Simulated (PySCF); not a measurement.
# B₂H₇PSi: core binding energies at several levels of theory

How much do the core binding energies of B₂H₇PSi (`BP(B)[SiH3]`) depend on the level of theory, and what does each level cost?

Programs: PySCF 2.14.0, with density-fitted response routines of our own. Each step states its level of theory. These are calculated values for one molecule in the gas phase, unless marked as measured. Atoms are numbered from 0 throughout.

## (1) The starting structure

11 atoms, charge 0, multiplicity 1; geometry from: GFN2-xTB. The atoms were then displaced at random by about 0.01 Å, so the start is not that level's minimum.

Bonds of the start (Å): B0–P1 1.78, P1–B2 1.79, P1–Si3 2.19, B0–H4 1.20, B0–H5 1.17, B2–H6 1.19, B2–H7 1.17, Si3–H8 1.48, Si3–H9 1.49, Si3–H10 1.45.

## (2) Optimising the geometry at PBE0-D3(BJ)/def2-SVP

Job settings and geometry (Å):

```
{"job": {"xc": "PBE0", "basis": "def2-SVP", "d3": "d3bj", "grid": 1, "shake": 0.01, "kind": "geom"}, "charge": 0, "multiplicity": 1}
B     -0.105580     1.970740     0.093750
P      0.253290     0.230100    -0.053300
B      1.950680    -0.350320    -0.031200
Si    -1.361700    -1.244310    -0.064590
H     -1.245270     2.337670     0.108790
H      0.746090     2.774160     0.137870
H      2.849250     0.431290     0.025460
H      2.206760    -1.490790    -0.066060
H     -2.565690    -0.611910    -0.657670
H     -1.715900    -1.660150     1.321540
H     -0.973830    -2.412310    -0.830260
```

Run with:

```bash
OMP_NUM_THREADS=1 python probes_run.py task.json out
```

The driver reads the jobs from task.json and runs them one after another.

Standard output:

```text
step   0  E = -684.15978127  max force = 0.019658
step   1  E = -684.16542723  max force = 0.002109
step   2  E = -684.16547875  max force = 0.000676
step   3  E = -684.16548840  max force = 0.000379
optimisation converged
```

Run time: 23 s. Hardware: 1 thread of Arm Neoverse N1, shared host; peak memory 0.41 GiB.

Step by step:

| step | energy from step 0 (eV) | largest force component (eV/Å) |
| --- | --- | --- |
| 0 | 0.0000 | 1.0109 |
| 1 | -0.1536 | 0.1084 |
| 2 | -0.1550 | 0.0348 |
| 3 | -0.1553 | 0.0195 |

Close pairs (by a distance rule), those that changed most:

```
   bond  before (Å)  after (Å)  change (Å)
  B0–P1       1.783      1.840      +0.057
 P1–Si3       2.187      2.238      +0.051
  P1–B2       1.794      1.840      +0.046
Si3–H10       1.449      1.491      +0.042
  B2–H7       1.169      1.205      +0.036
  B0–H5       1.172      1.205      +0.033
  B2–H6       1.192      1.205      +0.013
  B0–H4       1.197      1.206      +0.008
```

The next job starts from the end point, and lists it.

```
                         at the end point                value
rotational constants (GHz, main isotopes)  6.187, 3.003, 2.072
                        dipole moment (D)                 1.09
```

## (3) Core-electron binding energies: SCAN, X2C

Job settings and geometry (Å):

```
{"job": {"kind": "xps"}, "charge": 0, "multiplicity": 1}
B      0.008778     2.017330     0.201551
P      0.412193     0.227637     0.055820
B      2.155310    -0.361905     0.073069
Si    -1.259281    -1.260546     0.067393
H     -1.141428     2.376335     0.246162
H      0.928714     2.794845     0.237167
H      3.021081     0.475870     0.109878
H      2.397662    -1.541746     0.035468
H     -2.453550    -0.606701    -0.540832
H     -1.582007    -1.695769     1.458345
H     -0.843115    -2.444449    -0.737714
```

With the program's defaults for keys left out, this is: delta-SCF UKS SCAN, pcX-2 on the ionised atom, pcseg-1 elsewhere, spin-free X2C.

Standard output:

```text
ground state, core basis on atom 0 (B), 130 functions
  cycle   1  E = -685.96093632  |g| = 2.19e-01
  cycle   2  E = -685.95794602  |g| = 2.38e-01
  cycle   3  E = -685.98033969  |g| = 4.39e-02
  cycle   4  E = -685.98080221  |g| = 2.81e-02
  cycle   5  E = -685.98112341  |g| = 6.23e-03
  cycle   6  E = -685.98113739  |g| = 2.13e-03
  cycle   7  E = -685.98113973  |g| = 7.10e-04
  cycle   8  E = -685.98113714  |g| = 1.18e-04
  E(ground) = -686.03623194 Eh
hole in B 1s of atom 0
  cycle   1  E = -678.35361874  |g| = 1.16e+00
  cycle   2  E = -676.70004019  |g| = 1.89e+00
  cycle   3  E = -678.63352843  |g| = 4.30e-01
  cycle   4  E = -678.60880016  |g| = 4.95e-01
  cycle   5  E = -678.79079456  |g| = 1.06e-01
  cycle   6  E = -678.80082117  |g| = 4.76e-02
  cycle   7  E = -678.80405679  |g| = 3.39e-02
  cycle   8  E = -678.80583067  |g| = 2.80e-02
  cycle   9  E = -678.80714120  |g| = 1.62e-02
  cycle  10  E = -678.80739582  |g| = 5.15e-03
  cycle  11  E = -678.80741468  |g| = 2.02e-03
  cycle  12  E = -678.80741933  |g| = 4.64e-04
  E(ion) = -678.86211028 Eh   <S^2> = 1.1937   hole on atom = 1.000   binding energy = 195.218 eV
ground state, core basis on atom 1 (P), 141 functions
  cycle   1  E = -686.10261829  |g| = 3.38e-01
  cycle   2  E = -686.10225163  |g| = 4.38e-02
  cycle   3  E = -686.10078098  |g| = 7.74e-02
  cycle   4  E = -686.10293468  |g| = 9.32e-03
  cycle   5  E = -686.10296433  |g| = 3.21e-03
  cycle   6  E = -686.10296641  |g| = 5.86e-04
  cycle   7  E = -686.10296638  |g| = 1.20e-04
  E(ground) = -686.12758586 Eh
hole in P 1s of atom 1
  cycle   1  E = -605.94919015  |g| = 4.72e+00
  cycle   2  E = -606.03266816  |g| = 2.22e+00
  cycle   3  E = -606.41962722  |g| = 1.02e+00
  cycle   4  E = -607.05036779  |g| = 3.36e-01
  cycle   5  E = -607.11691306  |g| = 7.50e-02
  cycle   6  E = -607.11931658  |g| = 3.59e-02
  cycle   7  E = -607.12004347  |g| = 5.78e-03
  cycle   8  E = -607.12006280  |g| = 1.20e-03
  cycle   9  E = -607.12006240  |g| = 3.16e-04
  E(ion) = -607.14320158 Eh   <S^2> = 0.7518   hole on atom = 1.000   binding energy = 2149.275 eV
hole in P 2p of atom 1
  cycle   1  E = -680.68180129  |g| = 1.40e+00
  cycle   2  E = -680.43163192  |g| = 1.31e+00
  cycle   3  E = -681.02885371  |g| = 2.94e-01
  cycle   4  E = -681.08328080  |g| = 1.01e-01
  cycle   5  E = -681.08896533  |g| = 3.09e-02
  cycle   6  E = -681.08951518  |g| = 1.30e-02
  cycle   7  E = -681.08962992  |g| = 1.51e-03
  cycle   8  E = -681.08963255  |g| = 8.25e-04
  cycle   9  E = -681.08963521  |g| = 3.01e-04
  E(ion) = -681.12286151 Eh   <S^2> = 0.7533   hole on atom = 1.002   binding energy = 136.185 eV
  2p3/2 = 135.917 eV   2p1/2 = 136.804 eV
ground state, core basis on atom 3 (Si), 141 functions
  cycle   1  E = -686.08114130  |g| = 2.89e-01
  cycle   2  E = -686.08053995  |g| = 6.40e-02
  cycle   3  E = -686.07957322  |g| = 7.81e-02
  cycle   4  E = -686.08175819  |g| = 7.05e-03
  cycle   5  E = -686.08177319  |g| = 1.21e-03
  cycle   6  E = -686.08177198  |g| = 1.73e-04
  E(ground) = -686.09411958 Eh
hole in Si 1s of atom 3
  cycle   1  E = -617.13422943  |g| = 4.35e+00
  cycle   2  E = -616.90713829  |g| = 2.24e+00
  cycle   3  E = -617.54510087  |g| = 9.02e-01
  cycle   4  E = -618.10467038  |g| = 3.57e-01
  cycle   5  E = -618.19623577  |g| = 1.01e-01
  cycle   6  E = -618.20171061  |g| = 4.22e-02
  cycle   7  E = -618.20280122  |g| = 1.40e-02
  cycle   8  E = -618.20294926  |g| = 2.47e-03
  cycle   9  E = -618.20295398  |g| = 5.38e-04
  cycle  10  E = -618.20295431  |g| = 2.92e-04
  E(ion) = -618.22315492 Eh   <S^2> = 0.7526   hole on atom = 1.000   binding energy = 1846.863 eV
hole in Si 2p of atom 3
  cycle   1  E = -681.79263009  |g| = 1.23e+00
  cycle   2  E = -681.42512757  |g| = 1.23e+00
  cycle   3  E = -682.02502060  |g| = 3.43e-01
  cycle   4  E = -682.11670484  |g| = 1.12e-01
  cycle   5  E = -682.12545327  |g| = 3.36e-02
  cycle   6  E = -682.12612030  |g| = 1.08e-02
  cycle   7  E = -682.12619861  |g| = 3.34e-03
  cycle   8  E = -682.12620713  |g| = 4.64e-04
  E(ion) = -682.15003038 Eh   <S^2> = 0.7529   hole on atom = 1.002   binding energy = 107.324 eV
  2p3/2 = 107.097 eV   2p1/2 = 107.720 eV
```

It took 37 s on 1 thread of Arm Neoverse N1, shared host; peak memory 0.5 GiB.

Binding energies by hole, beside the orbital energy of the ground state; the difference holds orbital relaxation and, for a density functional, its self-interaction error:

| hole | stands for | environment | ΔSCF (eV; 2p as the shell's mean) | −ε (eV) | ⟨S²⟩ |
| --- | --- | --- | --- | --- | --- |
| B1s on B0 | B0, B2 | boron bonded to P, 2 H | 195.22 (doubtful) | 180.6 | 1.194 |
| P1s on P1 | P1 | phosphorus bonded to 2 B, Si | 2149.27 | 2092.6 | 0.752 |
| P2p on P1 | P1 | phosphorus bonded to 2 B, Si | 136.21 | 125.7 | 0.753 |
| Si1s on Si3 | Si3 | silicon bonded to P, 3 H | 1846.86 | 1794.0 | 0.753 |
| Si2p on Si3 | Si3 | silicon bonded to P, 3 H | 107.30 | 96.8 | 0.753 |

Each hole run stands for the others of its class of like atoms.

Doubtful: the ion did not converge, its hole moved, or its ⟨S²⟩ is well above 0.75.

With the spin-orbit splitting: P1 2p3/2 135.92, 2p1/2 136.80 eV; Si3 2p3/2 107.10, 2p1/2 107.72 eV. The table gives each 2p level as the mean over the whole 2p shell (two parts 2p3/2, one part 2p1/2), which differs a little from the single hole in the log.

## (4) Core-electron binding energies: B3LYP, X2C

Same as in step 3 but for these lines:

```diff
@@ -1,2 +1,2 @@
-{"job": {"kind": "xps"}, "charge": 0, "multiplicity": 1}
+{"job": {"kind": "xps", "xc": "B3LYP"}, "charge": 0, "multiplicity": 1}
 B      0.008778     2.017330     0.201551
```

With the program's defaults for keys left out, this is: delta-SCF UKS B3LYP, pcX-2 on the ionised atom, pcseg-1 elsewhere, spin-free X2C.

Standard output:

```text
ground state, core basis on atom 0 (B), 130 functions
  cycle   1  E = -686.04850559  |g| = 1.93e-01
  cycle   2  E = -686.05108951  |g| = 1.77e-01
  cycle   3  E = -686.06337238  |g| = 3.00e-02
  cycle   4  E = -686.06365711  |g| = 1.30e-02
  cycle   5  E = -686.06371949  |g| = 3.31e-03
  cycle   6  E = -686.06372216  |g| = 1.13e-03
  cycle   7  E = -686.06372177  |g| = 2.51e-04
  E(ground) = -686.06339049 Eh
hole in B 1s of atom 0
  cycle   1  E = -678.42179918  |g| = 1.16e+00
  cycle   2  E = -677.12011596  |g| = 1.78e+00
  cycle   3  E = -678.73153097  |g| = 4.19e-01
  cycle   4  E = -678.77729602  |g| = 3.60e-01
  cycle   5  E = -678.87036902  |g| = 5.05e-02
  cycle   6  E = -678.87253978  |g| = 1.96e-02
  cycle   7  E = -678.87314933  |g| = 1.08e-02
  cycle   8  E = -678.87359229  |g| = 7.95e-03
  cycle   9  E = -678.87431571  |g| = 5.40e-03
  cycle  10  E = -678.87444252  |g| = 4.56e-03
  cycle  11  E = -678.87447032  |g| = 7.38e-04
  cycle  12  E = -678.87447298  |g| = 2.16e-04
  E(ion) = -678.87415047 Eh   <S^2> = 0.9785   hole on atom = 1.000   binding energy = 195.629 eV
ground state, core basis on atom 1 (P), 141 functions
  cycle   1  E = -686.16425667  |g| = 1.89e-01
  cycle   2  E = -686.16432277  |g| = 3.00e-02
  cycle   3  E = -686.16432303  |g| = 1.99e-02
  cycle   4  E = -686.16439632  |g| = 4.87e-03
  cycle   5  E = -686.16440233  |g| = 7.40e-04
  cycle   6  E = -686.16440229  |g| = 1.27e-04
  E(ground) = -686.16445094 Eh
hole in P 1s of atom 1
  cycle   1  E = -606.08249434  |g| = 4.76e+00
  cycle   2  E = -606.30216096  |g| = 2.16e+00
  cycle   3  E = -606.83675417  |g| = 8.34e-01
  cycle   4  E = -607.20054528  |g| = 2.77e-01
  cycle   5  E = -607.24669752  |g| = 3.75e-02
  cycle   6  E = -607.24733765  |g| = 1.87e-02
  cycle   7  E = -607.24755707  |g| = 6.45e-04
  cycle   8  E = -607.24755815  |g| = 2.98e-04
  E(ion) = -607.24761668 Eh   <S^2> = 0.7518   hole on atom = 1.000   binding energy = 2147.436 eV
hole in P 2p of atom 1
  cycle   1  E = -680.76886882  |g| = 1.38e+00
  cycle   2  E = -680.64505311  |g| = 1.21e+00
  cycle   3  E = -681.14064975  |g| = 2.02e-01
  cycle   4  E = -681.16554357  |g| = 7.35e-02
  cycle   5  E = -681.16871368  |g| = 1.72e-02
  cycle   6  E = -681.16891080  |g| = 1.15e-03
  cycle   7  E = -681.16891137  |g| = 3.60e-04
  E(ion) = -681.16894041 Eh   <S^2> = 0.7519   hole on atom = 1.002   binding energy = 135.935 eV
  2p3/2 = 135.668 eV   2p1/2 = 136.549 eV
ground state, core basis on atom 3 (Si), 141 functions
  cycle   1  E = -686.13482659  |g| = 1.64e-01
  cycle   2  E = -686.13489999  |g| = 3.38e-02
  cycle   3  E = -686.13492956  |g| = 2.02e-02
  cycle   4  E = -686.13500798  |g| = 4.78e-03
  cycle   5  E = -686.13501579  |g| = 4.51e-04
  E(ground) = -686.13521488 Eh
hole in Si 1s of atom 3
  cycle   1  E = -617.22497727  |g| = 4.39e+00
  cycle   2  E = -617.35287745  |g| = 2.09e+00
  cycle   3  E = -617.96708710  |g| = 7.07e-01
  cycle   4  E = -618.25659276  |g| = 2.75e-01
  cycle   5  E = -618.31185220  |g| = 5.31e-02
  cycle   6  E = -618.31345190  |g| = 1.62e-02
  cycle   7  E = -618.31361406  |g| = 5.12e-03
  cycle   8  E = -618.31363316  |g| = 4.46e-04
  E(ion) = -618.31382897 Eh   <S^2> = 0.7519   hole on atom = 1.000   binding energy = 1845.514 eV
hole in Si 2p of atom 3
  cycle   1  E = -681.85310423  |g| = 1.22e+00
  cycle   2  E = -681.72001297  |g| = 1.08e+00
  cycle   3  E = -682.14670055  |g| = 2.36e-01
  cycle   4  E = -682.18758718  |g| = 7.52e-02
  cycle   5  E = -682.19167430  |g| = 1.70e-02
  cycle   6  E = -682.19184885  |g| = 3.88e-03
  cycle   7  E = -682.19185934  |g| = 9.62e-04
  cycle   8  E = -682.19186039  |g| = 2.00e-04
  E(ion) = -682.19203074 Eh   <S^2> = 0.7530   hole on atom = 1.002   binding energy = 107.300 eV
  2p3/2 = 107.065 eV   2p1/2 = 107.685 eV
```

Run time: 44 s. Hardware: 1 thread of Arm Neoverse N1, shared host; peak memory 0.54 GiB.

The holes in one table. −ε is the ground-state orbital energy:

```csv
hole,stands for,environment,ΔSCF (eV; 2p as the shell's mean),−ε (eV),⟨S²⟩
B1s on B0,"B0, B2","boron bonded to P, 2 H",195.63 (doubtful),184.2,0.979
P1s on P1,P1,"phosphorus bonded to 2 B, Si",2147.44,2102.0,0.752
P2p on P1,P1,"phosphorus bonded to 2 B, Si",135.96,127.9,0.752
Si1s on Si3,Si3,"silicon bonded to P, 3 H",1845.51,1803.5,0.752
Si2p on Si3,Si3,"silicon bonded to P, 3 H",107.27,99.4,0.753
```

Each hole run stands for the others of its class of like atoms.

Doubtful: the ion did not converge, its hole moved, or its ⟨S²⟩ is well above 0.75.

With the spin-orbit splitting: P1 2p3/2 135.67, 2p1/2 136.55 eV; Si3 2p3/2 107.07, 2p1/2 107.68 eV. The table gives each 2p level as the mean over the whole 2p shell (two parts 2p3/2, one part 2p1/2), which differs a little from the single hole in the log.

## (5) X-ray photoelectron lines: PBE0, X2C

Same as in step 4 but for these lines:

```diff
@@ -1,2 +1,2 @@
-{"job": {"kind": "xps", "xc": "B3LYP"}, "charge": 0, "multiplicity": 1}
+{"job": {"kind": "xps", "xc": "PBE0"}, "charge": 0, "multiplicity": 1}
 B      0.008778     2.017330     0.201551
```

Level: delta-SCF UKS PBE0, pcX-2 on the ionised atom, pcseg-1 elsewhere, spin-free X2C.

Standard output:

```text
ground state, core basis on atom 0 (B), 130 functions
  cycle   1  E = -685.65980859  |g| = 1.68e-01
  cycle   2  E = -685.66366033  |g| = 1.40e-01
  cycle   3  E = -685.67128972  |g| = 2.51e-02
  cycle   4  E = -685.67149257  |g| = 1.05e-02
  cycle   5  E = -685.67153330  |g| = 2.16e-03
  cycle   6  E = -685.67153452  |g| = 7.90e-04
  cycle   7  E = -685.67153401  |g| = 1.78e-04
  E(ground) = -685.67124620 Eh
hole in B 1s of atom 0
  cycle   1  E = -678.05228423  |g| = 1.16e+00
  cycle   2  E = -676.92263548  |g| = 1.67e+00
  cycle   3  E = -678.36015924  |g| = 4.20e-01
  cycle   4  E = -678.43422574  |g| = 3.06e-01
  cycle   5  E = -678.50084994  |g| = 4.63e-02
  cycle   6  E = -678.50305445  |g| = 2.14e-02
  cycle   7  E = -678.50410865  |g| = 1.45e-02
  cycle   8  E = -678.50515141  |g| = 1.21e-02
  cycle   9  E = -678.50671029  |g| = 1.06e-02
  cycle  10  E = -678.50676213  |g| = 4.99e-03
  cycle  11  E = -678.50675950  |g| = 1.87e-03
  cycle  12  E = -678.50678483  |g| = 7.66e-04
  cycle  13  E = -678.50678808  |g| = 1.85e-04
  E(ion) = -678.50650071 Eh   <S^2> = 1.1150   hole on atom = 1.000   binding energy = 194.963 eV
ground state, core basis on atom 1 (P), 141 functions
  cycle   1  E = -685.77308762  |g| = 2.40e-01
  cycle   2  E = -685.77313144  |g| = 2.22e-02
  cycle   3  E = -685.77311817  |g| = 1.68e-02
  cycle   4  E = -685.77317685  |g| = 3.74e-03
  cycle   5  E = -685.77318156  |g| = 6.26e-04
  cycle   6  E = -685.77318241  |g| = 8.25e-05
  E(ground) = -685.77327230 Eh
hole in P 1s of atom 1
  cycle   1  E = -605.71474761  |g| = 4.76e+00
  cycle   2  E = -606.06315820  |g| = 2.03e+00
  cycle   3  E = -606.57427224  |g| = 7.25e-01
  cycle   4  E = -606.84707598  |g| = 2.29e-01
  cycle   5  E = -606.87882080  |g| = 2.89e-02
  cycle   6  E = -606.87921835  |g| = 1.38e-02
  cycle   7  E = -606.87933365  |g| = 5.26e-04
  cycle   8  E = -606.87933408  |g| = 2.16e-04
  E(ion) = -606.87941149 Eh   <S^2> = 0.7519   hole on atom = 1.000   binding energy = 2146.811 eV
hole in P 2p of atom 1
  cycle   1  E = -680.38446754  |g| = 1.38e+00
  cycle   2  E = -680.33559402  |g| = 1.12e+00
  cycle   3  E = -680.76105052  |g| = 1.81e-01
  cycle   4  E = -680.78138939  |g| = 6.21e-02
  cycle   5  E = -680.78366455  |g| = 1.42e-02
  cycle   6  E = -680.78379474  |g| = 1.11e-03
  cycle   7  E = -680.78379655  |g| = 3.25e-04
  E(ion) = -680.78384312 Eh   <S^2> = 0.7523   hole on atom = 1.002   binding energy = 135.769 eV
  2p3/2 = 135.502 eV   2p1/2 = 136.380 eV
ground state, core basis on atom 3 (Si), 141 functions
  cycle   1  E = -685.74249452  |g| = 2.08e-01
  cycle   2  E = -685.74254835  |g| = 2.27e-02
  cycle   3  E = -685.74256092  |g| = 1.51e-02
  cycle   4  E = -685.74260356  |g| = 2.16e-03
  cycle   5  E = -685.74260487  |g| = 2.62e-04
  E(ground) = -685.74277828 Eh
hole in Si 1s of atom 3
  cycle   1  E = -616.86380139  |g| = 4.38e+00
  cycle   2  E = -617.16569948  |g| = 1.94e+00
  cycle   3  E = -617.70341437  |g| = 6.07e-01
  cycle   4  E = -617.91347405  |g| = 2.26e-01
  cycle   5  E = -617.95086494  |g| = 3.95e-02
  cycle   6  E = -617.95175482  |g| = 1.12e-02
  cycle   7  E = -617.95183324  |g| = 3.51e-03
  cycle   8  E = -617.95184289  |g| = 3.71e-04
  E(ion) = -617.95201051 Eh   <S^2> = 0.7520   hole on atom = 1.000   binding energy = 1844.681 eV
hole in Si 2p of atom 3
  cycle   1  E = -681.47370992  |g| = 1.22e+00
  cycle   2  E = -681.42703633  |g| = 9.86e-01
  cycle   3  E = -681.77657801  |g| = 2.08e-01
  cycle   4  E = -681.80826241  |g| = 6.29e-02
  cycle   5  E = -681.81112054  |g| = 1.34e-02
  cycle   6  E = -681.81122846  |g| = 3.08e-03
  cycle   7  E = -681.81123560  |g| = 8.75e-04
  cycle   8  E = -681.81123731  |g| = 2.22e-04
  E(ion) = -681.81137793 Eh   <S^2> = 0.7537   hole on atom = 1.002   binding energy = 106.979 eV
  2p3/2 = 106.746 eV   2p1/2 = 107.362 eV
```

Wall time 44 s (1 thread of Arm Neoverse N1, shared host); peak memory 0.53 GiB.

Binding energies by hole, beside the orbital energy of the ground state; the difference holds orbital relaxation and, for a density functional, its self-interaction error:

| hole | stands for | environment | ΔSCF (eV; 2p as the shell's mean) | −ε (eV) | ⟨S²⟩ |
| --- | --- | --- | --- | --- | --- |
| B1s on B0 | B0, B2 | boron bonded to P, 2 H | 194.96 (doubtful) | 185.2 | 1.115 |
| P1s on P1 | P1 | phosphorus bonded to 2 B, Si | 2146.81 | 2106.3 | 0.752 |
| P2p on P1 | P1 | phosphorus bonded to 2 B, Si | 135.79 | 129.0 | 0.752 |
| Si1s on Si3 | Si3 | silicon bonded to P, 3 H | 1844.68 | 1807.2 | 0.752 |
| Si2p on Si3 | Si3 | silicon bonded to P, 3 H | 106.95 | 100.1 | 0.754 |

Each hole run stands for the others of its class of like atoms.

Doubtful: the ion did not converge, its hole moved, or its ⟨S²⟩ is well above 0.75.

With the spin-orbit splitting: P1 2p3/2 135.50, 2p1/2 136.38 eV; Si3 2p3/2 106.75, 2p1/2 107.36 eV. The table gives each 2p level as the mean over the whole 2p shell (two parts 2p3/2, one part 2p1/2), which differs a little from the single hole in the log.

[end of part 1 of 3]
